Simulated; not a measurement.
# Ba3Ge: a trial structure relaxed

Where does Ba3Ge go from the start given, A15 type (Pm-3n, No. 223)?

Computed with an electronic-structure code (DFT PBE, scalar-relativistic, plane waves, PAW, unless a step's input says otherwise).

### Step 1. Starting point

Symmetry: Pm-3n, No. 223, cubic system. Conventional cell: a = 6.471 Å, b = 6.471 Å, c = 6.471 Å, α = 90.00°, β = 90.00°, γ = 90.00°. Around Ba (site symmetry -4m2) lie 2 Ba at 3.24 Å and 4 Ge at 3.62 Å. Ge (site symmetry m-3) has 12 Ba at 3.62 Å as nearest neighbours.

As a file:

```cif
data_structure
_symmetry_space_group_name_H-M 'Pm-3n'
_symmetry_Int_Tables_number 223
_cell_length_a 6.4709
_cell_length_b 6.4709
_cell_length_c 6.4709
_cell_angle_alpha 90.000
_cell_angle_beta 90.000
_cell_angle_gamma 90.000
_cell_volume 270.95
loop_
_atom_site_label
_atom_site_type_symbol
_atom_site_symmetry_multiplicity
_atom_site_Wyckoff_symbol
_atom_site_fract_x
_atom_site_fract_y
_atom_site_fract_z
_atom_site_occupancy
Ba1 Ba 6 c 0.00000 0.50000 0.25000 1
Ge1 Ge 2 a 0.00000 0.00000 0.00000 1
```

This is candidate A: A15 type (Pm-3n, No. 223).

### Step 2. Probe: one point at the start (candidate A)

File input.yaml:

```yaml
crystal:
  lattice:
    - [6.4709122235, 0.0, 0.0]
    - [0.0, 6.4709122235, 0.0]
    - [0.0, 0.0, 6.4709122235]
  atoms:
    - { symbol: Ba, position: [0.0, 0.5, 0.25] }
    - { symbol: Ba, position: [0.0, 0.5, 0.75] }
    - { symbol: Ba, position: [0.25, 0.0, 0.5] }
    - { symbol: Ba, position: [0.75, 0.0, 0.5] }
    - { symbol: Ba, position: [0.5, 0.75, 0.0] }
    - { symbol: Ba, position: [0.5, 0.25, 0.0] }
    - { symbol: Ge, position: [0.0, 0.0, 0.0] }
    - { symbol: Ge, position: [0.5, 0.5, 0.5] }
basis:
  ecutwfc: 420
kpoints:
  mp_grid: { grid: [4, 4, 4] }
hamiltonian:
  xc: pbe
scf:
  occupations: { method: gaussian, width: 0.1 }
  lower_state_search: "off"
output:
  forces: true
  stress: true
  eigenvalues: true
```

The run is started by

```
$ dft run input.yaml --threads 1 --pin off --max-ram 2560MiB --backend cpu --events-out ev --progress --plain --runs-dir out
```

The program printed, cut to the lines that bear on the results:

```text
Warning: RAYON_NUM_THREADS=1 ignored (pool sized by the plan → 1); use --threads N
[...]
Pseudopotentials: kind: paw
Pseudopotential: Ba, paw, valence charge 10, recommended cutoff 420 eV (normal), Ba.paw
Pseudopotential: Ge, paw, valence charge 14, recommended cutoff 420 eV (normal), Ge.paw
Functional definition: PBE
[...]
Crystal: 8 atoms, lattice volume = 270.955 Å³
Basis set: ecut = 420 eV, 5257 PW (Γ), exchange–correlation on 90×90×90 points (8 copies of the dense FFT grid, shifted against one another)
Bands: 53, of which v1, the nominal top of the filled ones, is band 44 counted from 1 (43 counted from 0)
Symmetry: 48 space group operations
Space group: Pm-3n (ITA 223), of the structure as read, at distance tolerance 6.5e-5 Å
[...]
Entropy (-TS):   -0.020994 eV (-2.624 meV/atom)
Fermi energy:    10.488320 eV
[...]
--- Forces (eV/Å), atoms counted from 1 ---
  atom   1  Ba    -0.00000000    -0.00000000     0.00000000
  atom   2  Ba    -0.00000000     0.00000000     0.00000000
  atom   3  Ba    -0.00000000     0.00000000     0.00000000
  atom   4  Ba    -0.00000000    -0.00000000     0.00000000
  atom   5  Ba    -0.00000000    -0.00000000     0.00000000
  atom   6  Ba     0.00000000     0.00000000     0.00000000
  atom   7  Ge     0.00000000    -0.00000000     0.00000000
  atom   8  Ge     0.00000000    -0.00000000     0.00000000
[...]
--- Stress (GPa, compression-positive) ---
        3.755380       0.000000       0.000000
        0.000000       3.755380       0.000000
        0.000000       0.000000       3.755380
  P = ⅓ Tr σ = 3.7554 GPa (37.554 kbar)
--- Band table (eV; the first three rows and the last of 10) ---
[...]
```

Wall time 19 s (1 thread of Arm Neoverse N1, shared host); peak memory 0.5 GiB.

From the probe: pressure 3.8 GPa, largest force 0.00 eV/Å, gap on this mesh none (metal). By this gap the next run takes a mesh of 6×6×6.

(Continued in part 2 of 3.)
